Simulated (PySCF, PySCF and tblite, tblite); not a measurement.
# C₅H₈F₂SeSi: conformers and averaged spectra, part 2 of 4

PySCF and tblite. Atoms count from 0. The steps go on from the part before.

## 3. GFN2-xTB relaxation, conformer 3

What the job is given:

```
{"job": {"xc": "GFN2-xTB", "basis": "xTB", "kind": "relax"}, "charge": 0, "multiplicity": 1}
F      2.917000    -0.880400    -0.184600
C      2.674100     0.452500    -0.510800
F      2.270000     1.126000     0.629800
Se     1.321800     0.580200    -1.902700
C      0.007200    -0.295500    -0.785300
C     -0.932000     0.141000     0.140800
Si    -1.402200     1.785500     0.828400
C     -1.375300    -1.256800     0.374600
C     -0.417200    -1.712200    -0.591100
H      3.616600     0.900500    -0.867300
H     -2.827800     2.031500     0.553700
H     -1.177600     1.781500     2.286000
H     -0.589000     2.830600     0.213400
H     -1.159800    -1.605800     1.403100
H     -2.439100    -1.404100     0.051300
H      0.386300    -2.329700    -0.141300
H     -0.880100    -2.132700    -1.507700
```

Standard output:

```text
step      E/eV     max force
  0    -791.21762    4.183
  1    -791.55509    1.208
  2    -791.61237    0.622
  3    -791.66577    0.476
  4    -791.69110    0.363
  5    -791.71143    0.243
  6    -791.71681    0.181
  7    -791.72151    0.133
  8    -791.72368    0.103
  9    -791.72495    0.115
 10    -791.72574    0.089
 11    -791.72639    0.056
 12    -791.72682    0.049
 13    -791.72713    0.042
 14    -791.72740    0.050
 15    -791.72765    0.039
 16    -791.72765    0.039
 17    -791.72777    0.027
 18    -791.72797    0.033
 19    -791.72806    0.029
 20    -791.72820    0.031
 21    -791.72830    0.037
 22    -791.72841    0.035
 23    -791.72850    0.026
 24    -791.72859    0.029
 25    -791.72868    0.026
 26    -791.72877    0.028
 27    -791.72886    0.030
 28    -791.72892    0.019
 29    -791.72897    0.017
 30    -791.72900    0.015
 31    -791.72903    0.017
 32    -791.72906    0.018
 33    -791.72909    0.012
 34    -791.72911    0.011
 35    -791.72913    0.011
 36    -791.72915    0.013
 37    -791.72919    0.017
 38    -791.72923    0.018
 39    -791.72926    0.015
 40    -791.72928    0.009
 41    -791.72929    0.007
 42    -791.72929    0.007
 43    -791.72930    0.009
 44    -791.72931    0.011
 45    -791.72933    0.012
 46    -791.72935    0.011
 47    -791.72937    0.014
 48    -791.72939    0.013
 49    -791.72941    0.009
 50    -791.72942    0.010
 51    -791.72943    0.007
 52    -791.72945    0.008
 53    -791.72945    0.008
 54    -791.72946    0.009
 55    -791.72948    0.008
 56    -791.72949    0.008
 57    -791.72950    0.008
 58    -791.72951    0.008
 59    -791.72953    0.011
 60    -791.72954    0.009
 61    -791.72955    0.008
 62    -791.72956    0.007
 63    -791.72957    0.010
 64    -791.72959    0.012
 65    -791.72960    0.011
 66    -791.72962    0.010
 67    -791.72963    0.010
 68    -791.72964    0.010
 69    -791.72966    0.009
 70    -791.72967    0.011
 71    -791.72969    0.012
 72    -791.72972    0.013
 73    -791.72975    0.015
 74    -791.72979    0.016
 75    -791.72982    0.012
 76    -791.72984    0.010
 77    -791.72986    0.010
 78    -791.72988    0.010
 79    -791.72990    0.013
 80    -791.72993    0.009
 81    -791.72994    0.009
 82    -791.72995    0.009
 83    -791.72996    0.008
 84    -791.72997    0.011
 85    -791.72999    0.012
 86    -791.73001    0.012
 87    -791.73003    0.011
 88    -791.73005    0.014
 89    -791.73008    0.012
 90    -791.73010    0.010
 91    -791.73013    0.013
 92    -791.73015    0.017
 93    -791.73020    0.021
 94    -791.73030    0.023
 95    -791.73051    0.029
 96    -791.73074    0.046
 97    -791.73105    0.062
 98    -791.73134    0.038
 99    -791.73143    0.102
100    -791.73192    0.032
101    -791.73213    0.031
102    -791.73157    0.183
103    -791.73272    0.035
104    -791.73295    0.024
105    -791.73230    0.163
106    -791.73325    0.020
107    -791.73337    0.020
108    -791.73349    0.057
109    -791.73358    0.027
110    -791.73368    0.019
111    -791.73386    0.021
112    -791.73399    0.024
113    -791.73407    0.029
114    -791.73420    0.029
115    -791.73445    0.035
116    -791.73468    0.037
117    -791.73504    0.033
118    -791.73540    0.039
119    -791.73569    0.042
120    -791.73551    0.100
121    -791.73602    0.026
122    -791.73613    0.023
123    -791.73635    0.026
124    -791.73643    0.024
125    -791.73661    0.032
126    -791.73671    0.033
127    -791.73679    0.019
128    -791.73685    0.018
129    -791.73690    0.015
130    -791.73693    0.014
131    -791.73697    0.015
132    -791.73702    0.015
133    -791.73706    0.016
134    -791.73711    0.015
135    -791.73714    0.011
136    -791.73717    0.015
137    -791.73721    0.017
138    -791.73727    0.018
139    -791.73733    0.017
140    -791.73739    0.017
141    -791.73743    0.013
142    -791.73746    0.010
143    -791.73748    0.009
144    -791.73750    0.009
145    -791.73752    0.013
146    -791.73755    0.013
147    -791.73757    0.013
148    -791.73759    0.012
149    -791.73760    0.009
150    -791.73762    0.011
151    -791.73763    0.009
152    -791.73765    0.010
153    -791.73765    0.009
154    -791.73766    0.008
155    -791.73767    0.008
156    -791.73767    0.006
157    -791.73768    0.006
158    -791.73768    0.007
159    -791.73769    0.007
160    -791.73770    0.007
161    -791.73771    0.008
162    -791.73772    0.008
163    -791.73773    0.009
164    -791.73774    0.009
165    -791.73775    0.007
166    -791.73776    0.006
167    -791.73777    0.005
168    -791.73777    0.007
169    -791.73778    0.008
170    -791.73779    0.008
171    -791.73781    0.009
172    -791.73783    0.012
173    -791.73784    0.017
174    -791.73787    0.020
175    -791.73790    0.017
176    -791.73795    0.018
177    -791.73798    0.056
178    -791.73811    0.028
179    -791.73833    0.060
180    -791.73735    0.260
181    -791.73866    0.033
182    -791.73885    0.029
183    -791.73857    0.206
184    -791.73917    0.028
185    -791.73934    0.039
186    -791.73616    0.395
187    -791.73960    0.026
188    -791.73978    0.027
189    -791.73528    0.460
190    -791.74005    0.020
191    -791.74025    0.021
192    -791.73576    0.464
193    -791.74051    0.019
194    -791.74071    0.021
195    -791.73570    0.482
196    -791.74096    0.023
197    -791.74115    0.029
198    -791.73594    0.493
199    -791.74142    0.032
200    -791.74163    0.038
201    -791.73666    0.489
202    -791.74194    0.041
203    -791.74218    0.047
204    -791.73719    0.497
205    -791.74255    0.049
206    -791.74283    0.055
207    -791.73816    0.479
208    -791.74328    0.055
209    -791.74360    0.059
210    -791.74171    0.359
211    -791.74421    0.060
212    -791.74453    0.068
213    -791.74469    0.199
214    -791.74529    0.076
215    -791.74554    0.066
216    -791.74628    0.065
217    -791.74650    0.026
218    -791.74662    0.032
219    -791.74678    0.025
220    -791.74698    0.029
221    -791.74720    0.029
222    -791.74732    0.023
223    -791.74741    0.021
224    -791.74750    0.021
225    -791.74762    0.026
226    -791.74773    0.024
227    -791.74780    0.021
228    -791.74786    0.018
229    -791.74792    0.016
230    -791.74799    0.023
231    -791.74807    0.023
232    -791.74815    0.023
233    -791.74821    0.022
234    -791.74827    0.016
235    -791.74832    0.021
236    -791.74838    0.024
237    -791.74842    0.019
238    -791.74845    0.012
239    -791.74847    0.010
240    -791.74849    0.010
241    -791.74852    0.011
242    -791.74854    0.009
243    -791.74855    0.009
244    -791.74856    0.012
245    -791.74857    0.011
246    -791.74859    0.009
247    -791.74860    0.009
248    -791.74862    0.010
249    -791.74864    0.011
250    -791.74866    0.010
251    -791.74868    0.008
252    -791.74870    0.011
253    -791.74872    0.010
254    -791.74874    0.008
255    -791.74875    0.008
256    -791.74876    0.008
257    -791.74877    0.007
258    -791.74878    0.009
259    -791.74879    0.008
260    -791.74881    0.009
261    -791.74883    0.010
262    -791.74884    0.011
263    -791.74885    0.009
264    -791.74887    0.007
265    -791.74888    0.009
266    -791.74890    0.010
267    -791.74891    0.010
268    -791.74892    0.009
269    -791.74893    0.008
270    -791.74894    0.007
271    -791.74895    0.007
272    -791.74896    0.007
273    -791.74896    0.004
274    -791.74897    0.006
275    -791.74897    0.005
276    -791.74897    0.004
277    -791.74898    0.003
```

The energy fell by 0.531 eV, and the atoms moved 0.84 Å (root mean square).

GFN2-xTB relaxation, conformer 4:

What the job is given:

```
{"job": {"xc": "GFN2-xTB", "basis": "xTB", "kind": "relax"}, "charge": 0, "multiplicity": 1}
F      2.428900    -1.465500    -1.223500
C      2.654000    -0.328200    -0.473100
F      4.031100    -0.148400    -0.337300
Se     1.878400    -0.545900     1.298100
C      0.102300    -0.591100     0.584200
C     -0.846700     0.380500     0.249600
Si    -0.892100     2.222900     0.341000
C     -1.784000    -0.667100    -0.211400
C     -0.814500    -1.672000     0.118700
H      2.208200     0.550700    -0.959100
H     -2.022000     2.632300     1.192300
H      0.364200     2.709400     0.920800
H     -1.070300     2.771100    -0.997700
H     -2.701200    -0.715900     0.412500
H     -1.992500    -0.585800    -1.305400
H     -1.134800    -2.329200     0.967600
H     -0.415800    -2.205700    -0.764200
```

Standard output:

```text
step      E/eV     max force
  0    -791.15756    4.243
  1    -791.52425    1.252
  2    -791.57576    0.608
  3    -791.62221    0.475
  4    -791.64966    0.366
  5    -791.66734    0.193
  6    -791.67193    0.158
  7    -791.67535    0.146
  8    -791.67750    0.092
  9    -791.67874    0.087
 10    -791.67943    0.064
 11    -791.67990    0.056
 12    -791.68023    0.054
 13    -791.68046    0.038
 14    -791.68046    0.038
 15    -791.68056    0.032
 16    -791.68078    0.023
 17    -791.68084    0.031
 18    -791.68109    0.052
 19    -791.68123    0.048
 20    -791.68135    0.030
 21    -791.68142    0.020
 22    -791.68149    0.019
 23    -791.68154    0.021
 24    -791.68158    0.021
 25    -791.68162    0.017
 26    -791.68166    0.015
 27    -791.68169    0.016
 28    -791.68172    0.012
 29    -791.68174    0.011
 30    -791.68176    0.010
 31    -791.68179    0.013
 32    -791.68182    0.016
 33    -791.68187    0.021
 34    -791.68191    0.018
 35    -791.68193    0.010
 36    -791.68195    0.007
 37    -791.68196    0.009
 38    -791.68197    0.010
 39    -791.68199    0.011
 40    -791.68200    0.010
 41    -791.68201    0.011
 42    -791.68203    0.015
 43    -791.68206    0.019
 44    -791.68210    0.017
 45    -791.68213    0.010
 46    -791.68214    0.010
 47    -791.68216    0.009
 48    -791.68218    0.011
 49    -791.68220    0.014
 50    -791.68223    0.014
 51    -791.68227    0.017
 52    -791.68230    0.015
 53    -791.68234    0.014
 54    -791.68237    0.015
 55    -791.68241    0.015
 56    -791.68244    0.018
 57    -791.68247    0.014
 58    -791.68251    0.016
 59    -791.68257    0.020
 60    -791.68264    0.024
 61    -791.68272    0.030
 62    -791.68281    0.027
 63    -791.68290    0.026
 64    -791.68299    0.028
 65    -791.68310    0.039
 66    -791.68324    0.045
 67    -791.68344    0.041
 68    -791.68370    0.052
 69    -791.68402    0.063
 70    -791.68442    0.060
 71    -791.68492    0.075
 72    -791.68556    0.083
 73    -791.68611    0.090
 74    -791.68319    0.195
 75    -791.68701    0.055
 76    -791.68740    0.051
 77    -791.68826    0.069
 78    -791.68879    0.045
 79    -791.68929    0.045
 80    -791.69046    0.050
 81    -791.69097    0.047
 82    -791.69143    0.062
 83    -791.69192    0.072
 84    -791.69245    0.068
 85    -791.69291    0.051
 86    -791.69339    0.040
 87    -791.69377    0.050
 88    -791.69409    0.052
 89    -791.69438    0.035
 90    -791.69470    0.037
 91    -791.69508    0.048
 92    -791.69546    0.044
 93    -791.69588    0.046
 94    -791.69642    0.049
 95    -791.69756    0.083
 96    -791.69901    0.109
 97    -791.70055    0.089
 98    -791.70163    0.050
 99    -791.70208    0.044
100    -791.70233    0.052
101    -791.70259    0.055
102    -791.70279    0.045
103    -791.70298    0.033
104    -791.70324    0.033
105    -791.70345    0.037
106    -791.70369    0.035
107    -791.70388    0.032
108    -791.70406    0.034
109    -791.70426    0.039
110    -791.70450    0.035
111    -791.70473    0.034
112    -791.70496    0.040
113    -791.70522    0.051
114    -791.70557    0.059
115    -791.70603    0.057
116    -791.70652    0.051
117    -791.70699    0.047
118    -791.70742    0.038
119    -791.70787    0.050
120    -791.70843    0.053
121    -791.70916    0.063
122    -791.70957    0.107
123    -791.71030    0.091
124    -791.71096    0.059
125    -791.71144    0.043
126    -791.71167    0.041
127    -791.71191    0.036
128    -791.71215    0.043
129    -791.71239    0.037
130    -791.71262    0.038
131    -791.71283    0.038
132    -791.71305    0.029
133    -791.71327    0.039
134    -791.71347    0.037
135    -791.71363    0.026
136    -791.71379    0.030
137    -791.71393    0.023
138    -791.71407    0.031
139    -791.71425    0.038
140    -791.71427    0.066
141    -791.71453    0.026
142    -791.71461    0.024
143    -791.71478    0.030
144    -791.71485    0.028
145    -791.71499    0.028
146    -791.71510    0.020
147    -791.71520    0.017
148    -791.71523    0.036
149    -791.71526    0.023
150    -791.71531    0.012
151    -791.71533    0.011
152    -791.71540    0.015
153    -791.71543    0.013
154    -791.71546    0.011
155    -791.71548    0.008
156    -791.71550    0.008
157    -791.71551    0.006
158    -791.71552    0.006
159    -791.71552    0.008
160    -791.71553    0.008
161    -791.71554    0.007
162    -791.71555    0.007
163    -791.71556    0.007
164    -791.71557    0.006
165    -791.71557    0.009
166    -791.71559    0.010
167    -791.71560    0.011
168    -791.71562    0.013
169    -791.71565    0.012
170    -791.71567    0.010
171    -791.71569    0.011
172    -791.71572    0.014
173    -791.71574    0.017
174    -791.71578    0.016
175    -791.71582    0.015
176    -791.71587    0.017
177    -791.71592    0.015
178    -791.71596    0.014
179    -791.71600    0.016
180    -791.71603    0.023
181    -791.71607    0.017
182    -791.71612    0.018
183    -791.71621    0.019
184    -791.71624    0.021
185    -791.71628    0.019
186    -791.71633    0.012
187    -791.71634    0.007
188    -791.71635    0.005
189    -791.71636    0.004
190    -791.71636    0.006
191    -791.71637    0.007
192    -791.71638    0.005
193    -791.71638    0.004
```

Relaxing gained 0.559 eV and moved the atoms by 0.61 Å on average (rms).

(Continued in part 3 of 4.)
